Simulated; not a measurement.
# CaI: the cost of one run

Computed with an electronic-structure code (DFT PBE, scalar-relativistic, plane waves, PAW, unless a step's input says otherwise).

## 1. The starting structure

It takes space group P-6m2 (No. 187, hexagonal). The conventional cell has a = 4.147 Å, b = 4.147 Å, c = 4.576 Å, α = 90.00°, β = 90.00°, γ = 120.00°. Ca (site symmetry -6m2) has 6 I at 3.31 Å as nearest neighbours. I (site symmetry -6m2) has 6 Ca at 3.31 Å as nearest neighbours.

Coordinates:

```cif
data_structure
_symmetry_space_group_name_H-M 'P-6m2'
_symmetry_Int_Tables_number 187
_cell_length_a 4.1468
_cell_length_b 4.1468
_cell_length_c 4.5762
_cell_angle_alpha 90.000
_cell_angle_beta 90.000
_cell_angle_gamma 120.000
_cell_volume 68.15
loop_
_atom_site_label
_atom_site_type_symbol
_atom_site_symmetry_multiplicity
_atom_site_Wyckoff_symbol
_atom_site_fract_x
_atom_site_fract_y
_atom_site_fract_z
_atom_site_occupancy
Ca1 Ca 1 b 0.00000 0.00000 0.50000 1
I1 I 1 e 0.66667 0.33333 0.00000 1
```

The structure comes from the Materials Project (structure only).

## 2. A change within the space group

What differs from the listed cell: strain xx, yy, zz, yz, xz, xy = +6.2, +6.2, +0.2, +0.0, +0.0, +0.0 %.

Contents of input.yaml:

```yaml
crystal:
  lattice:
    - [4.4055820603, 0.0, 0.0]
    - [-2.2027910302, 3.8153459827, 0.0]
    - [0.0, 0.0, 4.5872119496]
  atoms:
    - { symbol: Ca, position: [0.0, 0.0, 0.5] }
    - { symbol: I, position: [0.66666667, 0.33333333, 0.0] }
basis:
  ecutwfc: 420
kpoints:
  mp_grid: { grid: [12, 12, 10] }
hamiltonian:
  xc: pbe
scf:
  occupations: { method: gaussian, width: 0.1 }
output:
  forces: true
  stress: true
  eigenvalues: true
```

Launch:

```sh
$ dft run input.yaml --threads 1 --pin off --max-ram 1331MiB --backend cpu --events-out ev --progress --plain --runs-dir out
```

Q: Estimate wall time and peak memory on 1 thread of an x86-64 CPU, shared host.

About 12 s, with a peak of 0.51 GiB.
